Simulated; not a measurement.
# YPb3: the cost of one run

Computed with an electronic-structure code (reference: DFT PBEsol, plane waves, PAW, scalar-relativistic, no spin polarisation, unless a step's input says otherwise).

## (1) The structure to begin with

Symmetry: Pm-3m, No. 221, cubic system. Conventional cell: a = 4.865 Å, b = 4.865 Å, c = 4.865 Å, α = 90.00°, β = 90.00°, γ = 90.00°. Around Pb (site symmetry 4/mmm) lie 8 Pb at 3.44 Å and 4 Y at 3.44 Å. Y (site symmetry m-3m) is surrounded by 12 Pb at 3.44 Å.

Coordinates:

```
Pb Y
1.0
     4.86512    0.00000    0.00000
     0.00000    4.86512    0.00000
     0.00000    0.00000    4.86512
Pb Y
3 1
Direct
  0.00000 0.50000 0.50000
  0.50000 0.00000 0.50000
  0.50000 0.50000 0.00000
  0.00000 0.00000 0.00000
```

## (2) The reference run

File input.yaml:

```yaml
crystal:
  lattice:
    - [4.865125, 0.0, 0.0]
    - [0.0, 4.865125, 0.0]
    - [0.0, 0.0, 4.865125]
  atoms:
    - { symbol: Pb, position: [0.0, 0.5, 0.5] }
    - { symbol: Pb, position: [0.5, 0.0, 0.5] }
    - { symbol: Pb, position: [0.5, 0.5, 0.0] }
    - { symbol: "Y", position: [0.0, 0.0, 0.0] }
  symmetry: { tolerance: 0.0003 }
kpoints:
  mp_grid: { grid: [4, 4, 4], shift: [0, 0, 0] }
magnetization:
  spin_polarized: false
scf:
  occupations: { method: fermi_dirac, width: 0.0901 }
hamiltonian:
  pseudopotentials: { kind: paw }
  xc: pbesol
basis:
  ecutwfc: 420
output:
  forces: true
  stress: true
  eigenvalues: true
```

Started as:

```
dft run input.yaml --threads 1 --pin off --max-ram 2560MiB --backend cpu --events-out ev --progress --plain --runs-dir out
```

Q: Estimate wall time and peak memory on 1 thread of an x86-64 CPU, shared host.

About 3.1 s, with a peak of 0.43 GiB.
